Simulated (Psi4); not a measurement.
**CH2BrF (SMILES FCBr): r2SCAN/cc-pVDZ**

What is the vertical ionisation energy of CH2BrF at r2SCAN/cc-pVDZ? 

The results are computed with Psi4 1.11.

## Step 1: The structure to begin with

CH2BrF has 5 atoms, charge 0, and is taken as a singlet. As SMILES, `FCBr`. The coordinates come from a PBE0-D4/def2-TZVP relaxation.

Bond lengths: F1–C2 1.352 Å, C2–Br3 1.935 Å, C2–H4 1.088 Å, C2–H5 1.088 Å. Angles: F1–C2–Br3 110.7°, F1–C2–H4 109.8°, F1–C2–H5 109.8°, Br3–C2–H4 106.9°, Br3–C2–H5 106.9°, H4–C2–H5 112.8°.

## Step 2: A single-point energy at r2SCAN/cc-pVDZ

Contents of calc.inp:

```
memory 1600 MB

molecule {
  0 1
  F      0.686900     1.170700     0.163000
  C      0.150000    -0.066700     0.076600
  Br    -1.544900    -0.012500    -0.855200
  H      0.807700    -0.713600    -0.500400
  H     -0.049700    -0.451500     1.074600
  symmetry c1
  no_reorient
  no_com
}

set globals {
  basis                cc-pVDZ
  puream               true
  e_convergence        1e-09
  d_convergence        1e-08
  scf_type             pk
  dft_radial_points    99
  dft_spherical_points 590
}

energy_value, wavefunction = energy('r2scan', return_wfn=True)
oeprop(wavefunction, 'DIPOLE', 'LOWDIN_CHARGES', 'MAYER_INDICES')
print_variables()
```

The run is started by

```
$ psi4 calc.inp calc.out -n 1
```

calc.out:

```text
[...]
  Running in c1 symmetry.
[...]
  Nuclear repulsion =  165.599950115926788
[...]
  Multiplicity = 1
[...]
  Nalpha       = 26
  Nbeta        = 26
[...]
    Number of basis functions: 65
[...]
   @RKS iter   1: -2713.03418472827752   -1.41683e+00   9.89629e-03 DIIS/ADIIS
[...]
   @RKS iter  11: -2713.18986283303320    3.18323e-12   5.96590e-09 DIIS
[...]
    Orbital Energies [Eh]
    ---------------------
    Doubly Occupied:
       1A   -482.258109     2A    -62.334535     3A    -56.117545
       4A    -56.114403     5A    -56.114201     6A    -24.517363
       7A    -10.182342     8A     -8.649776     9A     -6.456683
      10A     -6.443672    11A     -6.442907    12A     -2.550546
      13A     -2.547328    14A     -2.546768    15A     -2.537209
      16A     -2.537201    17A     -1.194000    18A     -0.778205
      19A     -0.645386    20A     -0.491150    21A     -0.489186
      22A     -0.445468    23A     -0.338791    24A     -0.327932
      25A     -0.272317    26A     -0.260656
[...]
  @RKS Final Energy: -2713.18986283303320
   => Energetics <=
    Nuclear Repulsion Energy =            165.5999501159267879
    One-Electron Energy =               -4103.4094830440426449
    Two-Electron Energy =                1332.4864990398195914
    DFT Exchange-Correlation Energy =    -107.8668289447369233
    Empirical Dispersion Energy =           0.0000000000000000
    VV10 Nonlocal Energy =                  0.0000000000000000
    Total Energy =                      -2713.1898628330332031
[...]
 Multipole Moments:
 ------------------------------------------------------------------------------------
     Multipole            Electronic (a.u.)      Nuclear  (a.u.)        Total (a.u.)
 ------------------------------------------------------------------------------------
 L = 1.  Multiply by 2.5417464519 to convert [e a0] to [Debye]
 Dipole X            :         87.7245922          -87.3646844            0.3599079
 Dipole Y            :        -16.6618355           16.1259779           -0.5358576
 Dipole Z            :         52.1225680          -51.8374553            0.2851127
 Magnitude           :                                                    0.7056673
[...]
```

Run time: 21 s. Hardware: 1 thread of AMD EPYC 9R45 (Zen 5), shared host; peak memory 1.1 GiB.

## Step 3: The doublet cation

Contents of job.py:

```python
import psi4

psi4.set_memory(1600000000)
psi4.set_num_threads(1)
psi4.core.set_output_file('output.dat', False)

molecule = psi4.geometry("""
1 2
F      0.686900     1.170700     0.163000
C      0.150000    -0.066700     0.076600
Br    -1.544900    -0.012500    -0.855200
H      0.807700    -0.713600    -0.500400
H     -0.049700    -0.451500     1.074600
symmetry c1
""")

psi4.set_options({
    'basis': 'cc-pVDZ',
    'reference': 'uks',
    'puream': True,
    'e_convergence': 1e-09,
    'd_convergence': 1e-08,
    'scf_type': 'pk',
    'dft_radial_points': 99,
    'dft_spherical_points': 590,
    'maxiter': 200,
})

energy_value, wavefunction = psi4.energy('r2scan', return_wfn=True)
print(f'total energy {energy_value:.8f} hartree = {energy_value * 27.211386:.5f} eV')
```

The run is started by

```
$ python job.py
```

output.dat:

```text
[...]
  Running in c1 symmetry.
[...]
  Nuclear repulsion =  165.599950115926788
[...]
  Multiplicity = 2
[...]
  Nalpha       = 26
  Nbeta        = 25
[...]
    Number of basis functions: 65
[...]
   @UKS iter   1: -2712.70351773241600   -1.08616e+00   8.10143e-03 DIIS/ADIIS
[...]
   @UKS iter  14: -2712.79298858647871   -2.27374e-12   7.55412e-09 DIIS
[...]
   @S^2 Observed:                7.525877778E-01
[...]
    Orbital Energies [Eh]
    ---------------------
    Alpha Occupied:
       1A   -482.604271     2A    -62.678404     3A    -56.463274
       4A    -56.460241     5A    -56.456960     6A    -24.773404
       7A    -10.448990     8A     -8.994174     9A     -6.800574
      10A     -6.795019    11A     -6.781740    12A     -2.897362
      13A     -2.896795    14A     -2.887066    15A     -2.882641
      16A     -2.880530    17A     -1.444023    18A     -1.096933
      19A     -0.921505    20A     -0.752668    21A     -0.740362
      22A     -0.716033    23A     -0.621030    24A     -0.594859
      25A     -0.575440    26A     -0.571546
    Alpha Virtual:
[...]
  @UKS Final Energy: -2712.79298858647871
   => Energetics <=
    Nuclear Repulsion Energy =            165.5999501159267879
    One-Electron Energy =               -4087.3207717638579197
    Two-Electron Energy =                1316.4272352286293426
    DFT Exchange-Correlation Energy =    -107.4994021671770099
    Empirical Dispersion Energy =           0.0000000000000000
    VV10 Nonlocal Energy =                  0.0000000000000000
    Total Energy =                      -2712.7929885864787138
[...]
 Multipole Moments:
 ------------------------------------------------------------------------------------
     Multipole            Electronic (a.u.)      Nuclear  (a.u.)        Total (a.u.)
 ------------------------------------------------------------------------------------
 L = 1.  Multiply by 2.5417464519 to convert [e a0] to [Debye]
 Dipole X            :         -5.5478663            5.9625324            0.4146661
 Dipole Y            :         -0.0471855           -0.8002815           -0.8474670
 Dipole Z            :         -3.0126322            3.3794080            0.3667758
 Magnitude           :                                                    1.0122612
[...]
```

The script printed:

```text
total energy -2712.79298859 hartree = -73818.85715 eV
```

Wall time 39 s (1 thread of AMD EPYC 9R45 (Zen 5), shared host); peak memory 1.1 GiB.

## Step 4: What came out

At r2SCAN/cc-pVDZ:

```
                                          quantity           value
                      singlet CH2BrF: total energy  -2713.18986 Eh
                     singlet CH2BrF: dipole moment          1.79 D
                       singlet CH2BrF: HOMO energy        -7.09 eV
                       singlet CH2BrF: LUMO energy        -0.70 eV
                     singlet CH2BrF: HOMO–LUMO gap         6.39 eV
                      doublet cation: total energy  -2712.79299 Eh
doublet cation: HOMO energy (highest over α and β)       -15.23 eV
 doublet cation: LUMO energy (lowest over α and β)       -14.31 eV
                              doublet cation: ⟨S²⟩           0.753
vertical ionisation energy (to the doublet cation)       10.799 eV
```

In words: The vertical ionisation energy comes to 10.80 eV (249 kcal/mol). −ε(HOMO) before ionisation, 7.09 eV, is 3.71 eV below this ionisation energy.
